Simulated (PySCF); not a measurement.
# C2H8AlBrS: core binding energies at several levels of theory, part 3 of 3

PySCF 2.14.0. Atoms count from 0.

## (9) Core-electron binding energies: SCAN, X2C

Job settings and geometry (Å):

```
{"job": {"kind": "xps", "basis": "def2-TZVP"}, "charge": 0, "multiplicity": 1}
C     -1.347887    -1.118428     0.159594
S     -0.388465     0.009460    -0.872941
C     -0.551788     1.554846     0.045090
Al     1.891568    -0.623888    -0.232485
Br     2.951666     1.194976    -1.175743
H     -2.406014    -0.824224     0.145174
H     -1.242112    -2.119810    -0.279183
H     -0.957375    -1.123057     1.187449
H     -1.588227     1.912849    -0.016564
H     -0.242401     1.411377     1.090203
H      0.126092     2.271442    -0.438254
H      2.056284    -2.019823    -0.975746
H      1.703718    -0.542026     1.352861
```

Method: delta-SCF UKS SCAN, def2-TZVP on the ionised atom, pcseg-1 elsewhere, spin-free X2C.

The log of the run:

```text
ground state, core basis on atom 0 (C), 148 functions
  cycle   1  E = -3321.65533532  |g| = 3.67e-01
  cycle   2  E = -3321.64994804  |g| = 4.11e-01
  cycle   3  E = -3321.69505149  |g| = 7.37e-02
  cycle   4  E = -3321.69671122  |g| = 1.90e-02
  cycle   5  E = -3321.69681284  |g| = 4.95e-03
  cycle   6  E = -3321.69682844  |g| = 2.07e-03
  cycle   7  E = -3321.69682646  |g| = 6.63e-04
  cycle   8  E = -3321.69682583  |g| = 2.35e-04
  E(ground) = -3321.89292133 Eh
hole in C 1s of atom 0
  cycle   1  E = -3310.38814054  |g| = 1.47e+00
  cycle   2  E = -3303.62989622  |g| = 2.95e+00
  cycle   3  E = -3310.54629763  |g| = 7.02e-01
  cycle   4  E = -3310.89322163  |g| = 3.01e-01
  cycle   5  E = -3310.93212230  |g| = 1.50e-01
  cycle   6  E = -3310.94423702  |g| = 3.45e-02
  cycle   7  E = -3310.94495133  |g| = 1.09e-02
  cycle   8  E = -3310.94501850  |g| = 4.75e-03
  cycle   9  E = -3310.94503711  |g| = 2.13e-03
  cycle  10  E = -3310.94504403  |g| = 1.07e-03
  cycle  11  E = -3310.94504480  |g| = 4.28e-04
  E(ion) = -3311.14111710 Eh   <S^2> = 0.7730   hole on atom = 1.000   binding energy = 292.571 eV
ground state, core basis on atom 1 (S), 150 functions
  cycle   1  E = -3321.71880768  |g| = 4.30e-02
  cycle   2  E = -3321.71847668  |g| = 5.23e-02
  cycle   3  E = -3321.71923571  |g| = 8.25e-03
  cycle   4  E = -3321.71924915  |g| = 2.41e-03
  cycle   5  E = -3321.71925141  |g| = 8.00e-04
  cycle   6  E = -3321.71925246  |g| = 2.75e-04
  E(ground) = -3321.90210456 Eh
hole in S 1s of atom 1
  cycle   1  E = -3229.40535087  |g| = 3.45e+00
  cycle   2  E = -3224.43757801  |g| = 2.91e+00
  cycle   3  E = -3215.25028029  |g| = 3.54e+00
  cycle   4  E = -3230.25069156  |g| = 5.77e-01
  cycle   5  E = -3230.43743338  |g| = 2.66e-01
  cycle   6  E = -3230.47279865  |g| = 1.46e-01
  cycle   7  E = -3230.48835694  |g| = 3.84e-02
  cycle   8  E = -3230.48912406  |g| = 1.34e-02
  cycle   9  E = -3230.48923625  |g| = 3.64e-03
  cycle  10  E = -3230.48924473  |g| = 1.05e-03
  cycle  11  E = -3230.48924174  |g| = 2.92e-04
  E(ion) = -3230.66585631 Eh   <S^2> = 0.7517   hole on atom = 1.000   binding energy = 2482.665 eV
hole in S 2p of atom 1
  cycle   1  E = -3314.97798899  |g| = 1.47e+00
  cycle   2  E = -3309.86305998  |g| = 2.50e+00
  cycle   3  E = -3314.81178303  |g| = 9.14e-01
  cycle   4  E = -3315.37503896  |g| = 2.20e-01
  cycle   5  E = -3315.38948153  |g| = 2.09e-01
  cycle   6  E = -3315.41396423  |g| = 2.16e-02
  cycle   7  E = -3315.41423906  |g| = 9.11e-03
  cycle   8  E = -3315.41428698  |g| = 3.24e-03
  cycle   9  E = -3315.41429517  |g| = 1.31e-03
  cycle  10  E = -3315.41429541  |g| = 6.26e-04
  cycle  11  E = -3315.41429566  |g| = 3.06e-04
  E(ion) = -3315.60441678 Eh   <S^2> = 0.7534   hole on atom = 1.001   binding energy = 171.369 eV
  2p3/2 = 171.147 eV   2p1/2 = 172.373 eV
ground state, core basis on atom 3 (Al), 150 functions
  cycle   1  E = -3321.71982999  |g| = 4.35e-02
  cycle   2  E = -3321.71963546  |g| = 4.49e-02
  cycle   3  E = -3321.72010723  |g| = 1.12e-02
  cycle   4  E = -3321.72014232  |g| = 8.58e-04
  cycle   5  E = -3321.72014163  |g| = 5.86e-04
  cycle   6  E = -3321.72014296  |g| = 9.50e-05
  E(ground) = -3321.88047630 Eh
hole in Al 1s of atom 3
  cycle   1  E = -3263.12446218  |g| = 2.90e+00
  cycle   2  E = -3263.07266159  |g| = 1.80e+00
  cycle   3  E = -3263.67039925  |g| = 6.81e-01
  cycle   4  E = -3264.02728423  |g| = 1.95e-01
  cycle   5  E = -3264.05218126  |g| = 3.95e-02
  cycle   6  E = -3264.05305684  |g| = 1.48e-02
  cycle   7  E = -3264.05316648  |g| = 6.00e-03
  cycle   8  E = -3264.05318833  |g| = 1.17e-03
  cycle   9  E = -3264.05318961  |g| = 4.35e-04
  E(ion) = -3264.21533417 Eh   <S^2> = 0.7519   hole on atom = 1.000   binding energy = 1569.148 eV
hole in Al 2p of atom 3
  cycle   1  E = -3318.47517468  |g| = 1.05e+00
  cycle   2  E = -3318.24090277  |g| = 1.03e+00
  cycle   3  E = -3318.66117546  |g| = 3.56e-01
  cycle   4  E = -3318.75788639  |g| = 6.41e-02
  cycle   5  E = -3318.76025685  |g| = 2.09e-02
  cycle   6  E = -3318.76049329  |g| = 9.25e-03
  cycle   7  E = -3318.76054515  |g| = 2.12e-03
  cycle   8  E = -3318.76054425  |g| = 5.15e-04
  cycle   9  E = -3318.76054594  |g| = 1.63e-04
  E(ion) = -3318.92601988 Eh   <S^2> = 0.7522   hole on atom = 1.004   binding energy = 80.395 eV
  2p3/2 = 80.065 eV   2p1/2 = 80.545 eV
```

Wall time 35 s (1 thread of Arm Neoverse V1, shared host); peak memory 0.51 GiB.

The holes in one table. −ε is the ground-state orbital energy:

| hole | stands for | environment | ΔSCF (eV; 2p as the shell's mean) | −ε (eV) | ⟨S²⟩ |
| --- | --- | --- | --- | --- | --- |
| C1s on C0 | C0, C2 | methyl carbon bonded to S | 292.57 | 275.3 | 0.773 |
| S1s on S1 | S1 | sulfur bonded to 2 C, Al | 2482.66 | 2417.7 | 0.752 |
| S2p on S1 | S1 | sulfur bonded to 2 C, Al | 171.56 | 159.8 | 0.753 |
| Al1s on Al3 | Al3 | aluminium bonded to Br, S, 2 H | 1569.15 | 1518.7 | 0.752 |
| Al2p on Al3 | Al3 | aluminium bonded to Br, S, 2 H | 80.23 | 70.6 | 0.752 |

Each hole run stands for the others of its class of like atoms.

With the spin-orbit splitting: S1 2p3/2 171.15, 2p1/2 172.37 eV; Al3 2p3/2 80.07, 2p1/2 80.55 eV. The table gives each 2p level as the mean over the whole 2p shell (two parts 2p3/2, one part 2p1/2), which differs a little from the single hole in the log.

## (10) Core-electron binding energies: SCAN, non-relativistic

Same as in step 9 but for these lines:

```diff
@@ -1,2 +1,2 @@
-{"job": {"kind": "xps", "basis": "def2-TZVP"}, "charge": 0, "multiplicity": 1}
+{"job": {"kind": "xps", "x2c": false}, "charge": 0, "multiplicity": 1}
 C     -1.347887    -1.118428     0.159594
```

With the program's defaults for keys left out, this is: delta-SCF UKS SCAN, pcX-2 on the ionised atom, pcseg-1 elsewhere, non-relativistic.

The log of the run:

```text
ground state, core basis on atom 0 (C), 162 functions
  cycle   1  E = -3295.45892427  |g| = 3.50e-01
  cycle   2  E = -3295.45353173  |g| = 3.92e-01
  cycle   3  E = -3295.49333631  |g| = 7.29e-02
  cycle   4  E = -3295.49489811  |g| = 2.01e-02
  cycle   5  E = -3295.49501504  |g| = 4.74e-03
  cycle   6  E = -3295.49501811  |g| = 2.25e-03
  cycle   7  E = -3295.49501883  |g| = 7.04e-04
  cycle   8  E = -3295.49501713  |g| = 2.03e-04
  E(ground) = -3295.68876982 Eh
hole in C 1s of atom 0
  cycle   1  E = -3284.18844196  |g| = 1.50e+00
  cycle   2  E = -3277.40227860  |g| = 3.12e+00
  cycle   3  E = -3284.39906924  |g| = 6.79e-01
  cycle   4  E = -3284.68297176  |g| = 3.52e-01
  cycle   5  E = -3284.75004328  |g| = 1.35e-01
  cycle   6  E = -3284.76012190  |g| = 3.95e-02
  cycle   7  E = -3284.76107141  |g| = 1.04e-02
  cycle   8  E = -3284.76112884  |g| = 4.42e-03
  cycle   9  E = -3284.76114768  |g| = 2.03e-03
  cycle  10  E = -3284.76115077  |g| = 9.11e-04
  cycle  11  E = -3284.76115027  |g| = 4.17e-04
  E(ion) = -3284.95523015 Eh   <S^2> = 0.7745   hole on atom = 1.000   binding energy = 292.074 eV
ground state, core basis on atom 1 (S), 173 functions
  cycle   1  E = -3295.52816235  |g| = 4.92e-02
  cycle   2  E = -3295.52788173  |g| = 5.25e-02
  cycle   3  E = -3295.52845929  |g| = 1.05e-02
  cycle   4  E = -3295.52848385  |g| = 2.44e-03
  cycle   5  E = -3295.52848482  |g| = 9.10e-04
  cycle   6  E = -3295.52848795  |g| = 1.72e-04
  E(ground) = -3295.70946436 Eh
hole in S 1s of atom 1
  cycle   1  E = -3203.52738642  |g| = 5.04e+00
  cycle   2  E = -3198.74183453  |g| = 3.15e+00
  cycle   3  E = -3166.90469702  |g| = 5.80e+00
  cycle   4  E = -3203.48335133  |g| = 1.40e+00
  cycle   5  E = -3204.58356491  |g| = 4.65e-01
  cycle   6  E = -3204.66949594  |g| = 3.65e-01
  cycle   7  E = -3204.73436830  |g| = 6.46e-02
  cycle   8  E = -3204.73632130  |g| = 2.55e-02
  cycle   9  E = -3204.73663317  |g| = 7.29e-03
  cycle  10  E = -3204.73666192  |g| = 3.30e-03
  cycle  11  E = -3204.73666391  |g| = 7.33e-04
  cycle  12  E = -3204.73666627  |g| = 3.74e-04
  E(ion) = -3204.90849379 Eh   <S^2> = 0.7518   hole on atom = 1.000   binding energy = 2470.820 eV
hole in S 2p of atom 1
  cycle   1  E = -3288.79492571  |g| = 1.53e+00
  cycle   2  E = -3283.81579807  |g| = 2.52e+00
  cycle   3  E = -3288.58311316  |g| = 9.69e-01
  cycle   4  E = -3289.19597635  |g| = 2.32e-01
  cycle   5  E = -3289.21486323  |g| = 2.09e-01
  cycle   6  E = -3289.23827563  |g| = 2.35e-02
  cycle   7  E = -3289.23858574  |g| = 9.11e-03
  cycle   8  E = -3289.23863415  |g| = 3.52e-03
  cycle   9  E = -3289.23864069  |g| = 1.39e-03
  cycle  10  E = -3289.23864285  |g| = 6.48e-04
  cycle  11  E = -3289.23864254  |g| = 3.36e-04
  E(ion) = -3289.42608697 Eh   <S^2> = 0.7534   hole on atom = 1.001   binding energy = 170.979 eV
  2p3/2 = 170.752 eV   2p1/2 = 171.984 eV
ground state, core basis on atom 3 (Al), 173 functions
  cycle   1  E = -3295.52574918  |g| = 3.60e-02
  cycle   2  E = -3295.52563374  |g| = 3.29e-02
  cycle   3  E = -3295.52589186  |g| = 1.08e-02
  cycle   4  E = -3295.52592605  |g| = 2.42e-03
  cycle   5  E = -3295.52592546  |g| = 3.75e-04
  E(ground) = -3295.68476931 Eh
hole in Al 1s of atom 3
  cycle   1  E = -3237.06516201  |g| = 3.95e+00
  cycle   2  E = -3236.99403722  |g| = 2.11e+00
  cycle   3  E = -3237.58468538  |g| = 8.00e-01
  cycle   4  E = -3237.99183203  |g| = 3.53e-01
  cycle   5  E = -3238.07604846  |g| = 5.05e-02
  cycle   6  E = -3238.07696105  |g| = 2.58e-02
  cycle   7  E = -3238.07733945  |g| = 1.11e-02
  cycle   8  E = -3238.07740325  |g| = 3.07e-03
  cycle   9  E = -3238.07741336  |g| = 7.48e-04
  cycle  10  E = -3238.07741056  |g| = 1.56e-04
  E(ion) = -3238.23681695 Eh   <S^2> = 0.7521   hole on atom = 1.000   binding energy = 1563.238 eV
hole in Al 2p of atom 3
  cycle   1  E = -3292.28145048  |g| = 1.07e+00
  cycle   2  E = -3292.03663291  |g| = 1.10e+00
  cycle   3  E = -3292.48698528  |g| = 3.37e-01
  cycle   4  E = -3292.56890170  |g| = 8.60e-02
  cycle   5  E = -3292.57308796  |g| = 2.25e-02
  cycle   6  E = -3292.57331250  |g| = 1.25e-02
  cycle   7  E = -3292.57340215  |g| = 3.39e-03
  cycle   8  E = -3292.57340771  |g| = 5.82e-04
  cycle   9  E = -3292.57340856  |g| = 2.61e-04
  E(ion) = -3292.73718213 Eh   <S^2> = 0.7526   hole on atom = 1.003   binding energy = 80.208 eV
  2p3/2 = 79.879 eV   2p1/2 = 80.360 eV
```

It took 38 s on 1 thread of Arm Neoverse V1, shared host; peak memory 0.63 GiB.

The holes in one table. −ε is the ground-state orbital energy:

```
       hole  stands for                     environment  ΔSCF (eV; 2p as the shell's mean)  −ε (eV)   ⟨S²⟩
  C1s on C0      C0, C2       methyl carbon bonded to S                             292.07    275.3  0.775
  S1s on S1          S1        sulfur bonded to 2 C, Al                            2470.82   2409.1  0.752
  S2p on S1          S1        sulfur bonded to 2 C, Al                             171.16    159.7  0.753
Al1s on Al3         Al3  aluminium bonded to Br, S, 2 H                            1563.24   1515.0  0.752
Al2p on Al3         Al3  aluminium bonded to Br, S, 2 H                              80.04     70.6  0.753
```

Each hole run stands for the others of its class of like atoms.

With the spin-orbit splitting: S1 2p3/2 170.75, 2p1/2 171.98 eV; Al3 2p3/2 79.88, 2p1/2 80.36 eV. The table gives each 2p level as the mean over the whole 2p shell (two parts 2p3/2, one part 2p1/2), which differs a little from the single hole in the log.

## (11) Summary of results

The summary covers parts 1 to 3.

| quantity | value |
| --- | --- |
| point group | C1 |
| rotational constants (main isotopes) | 3.90, 0.88, 0.77 GHz |
| C1s binding energies, SCAN/pcX-2 | C0 292.17 eV |
| S1s binding energies, SCAN/pcX-2 | S1 2478.54 eV |
| S2p binding energies, SCAN/pcX-2 | S1 171.13 eV |
| Al1s binding energies, SCAN/pcX-2 | Al3 1566.40 eV |
| Al2p binding energies, SCAN/pcX-2 | Al3 80.00 eV |
| C1s binding energies, B3LYP/pcX-2 | C0 292.23 eV |
| S1s binding energies, B3LYP/pcX-2 | S1 2476.41 eV |
| S2p binding energies, B3LYP/pcX-2 | S1 170.78 eV |
| Al1s binding energies, B3LYP/pcX-2 | Al3 1565.32 eV |
| Al2p binding energies, B3LYP/pcX-2 | Al3 80.11 eV |
| C1s binding energies, PBE0/pcX-2 | C0 291.72 eV |
| S1s binding energies, PBE0/pcX-2 | S1 2475.85 eV |
| S2p binding energies, PBE0/pcX-2 | S1 170.65 eV |
| Al1s binding energies, PBE0/pcX-2 | Al3 1564.48 eV |
| Al2p binding energies, PBE0/pcX-2 | Al3 79.79 eV |
| C1s binding energies, PBE/pcX-2 | C0 291.25 eV |
| S1s binding energies, PBE/pcX-2 | S1 2474.43 eV |
| S2p binding energies, PBE/pcX-2 | S1 170.19 eV |
| Al1s binding energies, PBE/pcX-2 | Al3 1563.42 eV |
| Al2p binding energies, PBE/pcX-2 | Al3 79.49 eV |
| C1s binding energies, HF/pcX-2 | C0 292.17 eV |
| S1s binding energies, HF/pcX-2 | S1 2479.45 eV |
| S2p binding energies, HF/pcX-2 | S1 170.54 eV |
| Al1s binding energies, HF/pcX-2 | Al3 1567.15 eV |
| Al2p binding energies, HF/pcX-2 | Al3 79.45 eV |
| C1s binding energies, SCAN/pcX-1 | C0 292.18 eV |
| S1s binding energies, SCAN/pcX-1 | S1 2478.60 eV |
| S2p binding energies, SCAN/pcX-1 | S1 171.30 eV |
| Al1s binding energies, SCAN/pcX-1 | Al3 1566.45 eV |
| Al2p binding energies, SCAN/pcX-1 | Al3 80.29 eV |
| C1s binding energies, SCAN/def2-TZVP | C0 292.57 eV |
| S1s binding energies, SCAN/def2-TZVP | S1 2482.66 eV |
| S2p binding energies, SCAN/def2-TZVP | S1 171.56 eV |
| Al1s binding energies, SCAN/def2-TZVP | Al3 1569.15 eV |
| Al2p binding energies, SCAN/def2-TZVP | Al3 80.23 eV |
| C1s binding energies, SCAN/pcX-2, non-relativistic | C0 292.07 eV |
| S1s binding energies, SCAN/pcX-2, non-relativistic | S1 2470.82 eV |
| S2p binding energies, SCAN/pcX-2, non-relativistic | S1 171.16 eV |
| Al1s binding energies, SCAN/pcX-2, non-relativistic | Al3 1563.24 eV |
| Al2p binding energies, SCAN/pcX-2, non-relativistic | Al3 80.04 eV |

Single values in the summary come from the first sound run of each kind (SCAN/pcX-2), which need not be the best level. The start of the PBE0/def2-SVP relaxation was shaken at random by about 0.01 Å, so part of the energy gained, and of the first lengths quoted, undoes that. Relaxing lowered the energy by 0.221 eV in 17 steps; the close pair that moved most is Al3–Br4, from 2.235 to 2.307 Å. No frequency check was run at this level, so the end point may be a saddle.
